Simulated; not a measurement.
A first try at the interaction energy of a dimer with the counterpoise correction of CH4Si, SMILES C[SiH], using the Python package of the program (0.2.0).

The script, `dimer_ch4si.py`:
```python
import dft as az

FIRST = [
    ("C", (-0.1429, -0.3847, -0.4389)),
    ("Si", (0.7686, 0.3435, 1.0629)),
    ("H", (-1.1999, -0.5169, -0.2179)),
    ("H", (0.2675, -1.3506, -0.7158)),
    ("H", (-0.0578, 0.2776, -1.298)),
    ("H", (0.3644, 1.6311, 1.6077)),
]
SECOND = [
    ("C", (5.0228, 0.222, 1.4112)),
    ("Si", (3.839, 1.7079, 1.3227)),
    ("H", (5.7603, 0.3667, 2.1979)),
    ("H", (5.5518, 0.0861, 0.4733)),
    ("H", (4.4749, -0.6931, 1.6261)),
    ("H", (3.0411, 2.075, 2.4831)),
]

def energy(atoms, ghosts=()):
    molecule = az.Crystal.molecule()
    for symbol, xyz in atoms:
        molecule = molecule.atom(symbol, xyz)
    calc = (
        molecule
        .basis(gaussian="def2-SVP")
        .correlation("mp2")
    )
    deck = calc.input()
    if ghosts:
        deck = deck.set(az.key.basis.gaussian.ghost_atoms, [{"symbol": s, "position_ang": list(xyz)} for s, xyz in ghosts])
    return az.Session.from_dict(deck).plan().execute().report["free_energy_ev"]

both = energy(FIRST + SECOND)
alone = energy(FIRST) + energy(SECOND)
ghosted = energy(FIRST, SECOND) + energy(SECOND, FIRST)
print(f"dimer {both:.6f} eV")
print(f"interaction, uncorrected   {(both - alone):8.3f} eV")
print(f"interaction, counterpoise  {(both - ghosted):8.3f} eV")
print(f"basis-set superposition    {(alone - ghosted):8.3f} eV")
```

```console
$ python dimer_ch4si.py
Traceback (most recent call last):
  File "dimer_ch4si.py", line 34, in <module>
    both = energy(FIRST + SECOND)
  File "dimer_ch4si.py", line 26, in energy
    .basis(gaussian="def2-SVP")
     ^^^^^
AttributeError: 'Crystal' object has no attribute 'basis'
```

Find the fault and give the corrected script.

The fault: settings are called on the crystal, without .calculation(). The correction:

`dimer_ch4si.py`
```python
import dft as az

FIRST = [
    ("C", (-0.1429, -0.3847, -0.4389)),
    ("Si", (0.7686, 0.3435, 1.0629)),
    ("H", (-1.1999, -0.5169, -0.2179)),
    ("H", (0.2675, -1.3506, -0.7158)),
    ("H", (-0.0578, 0.2776, -1.298)),
    ("H", (0.3644, 1.6311, 1.6077)),
]
SECOND = [
    ("C", (5.0228, 0.222, 1.4112)),
    ("Si", (3.839, 1.7079, 1.3227)),
    ("H", (5.7603, 0.3667, 2.1979)),
    ("H", (5.5518, 0.0861, 0.4733)),
    ("H", (4.4749, -0.6931, 1.6261)),
    ("H", (3.0411, 2.075, 2.4831)),
]

def energy(atoms, ghosts=()):
    molecule = az.Crystal.molecule()
    for symbol, xyz in atoms:
        molecule = molecule.atom(symbol, xyz)
    calc = (
        molecule.calculation()
        .basis(gaussian="def2-SVP")
        .correlation("mp2")
    )
    deck = calc.input()
    if ghosts:
        deck = deck.set(az.key.basis.gaussian.ghost_atoms, [{"symbol": s, "position_ang": list(xyz)} for s, xyz in ghosts])
    return az.Session.from_dict(deck).plan().execute().report["free_energy_ev"]

both = energy(FIRST + SECOND)
alone = energy(FIRST) + energy(SECOND)
ghosted = energy(FIRST, SECOND) + energy(SECOND, FIRST)
print(f"dimer {both:.6f} eV")
print(f"interaction, uncorrected   {(both - alone):8.3f} eV")
print(f"interaction, counterpoise  {(both - ghosted):8.3f} eV")
print(f"basis-set superposition    {(alone - ghosted):8.3f} eV")
```

After the fix:

```console
$ python dimer_ch4si.py
dimer -17914.017199 eV
interaction, uncorrected     -0.488 eV
interaction, counterpoise    -0.429 eV
basis-set superposition       0.059 eV
```

Total energies depend on the basis set; only differences at equal settings carry meaning. The dimer is a generated trial pose of unrelaxed monomers, not a minimum, so the figure is no binding energy, and the basis set is small. Finished in 6.5 s on 1 thread of Arm Neoverse V1 (shared host), peak memory 0.25 GiB.
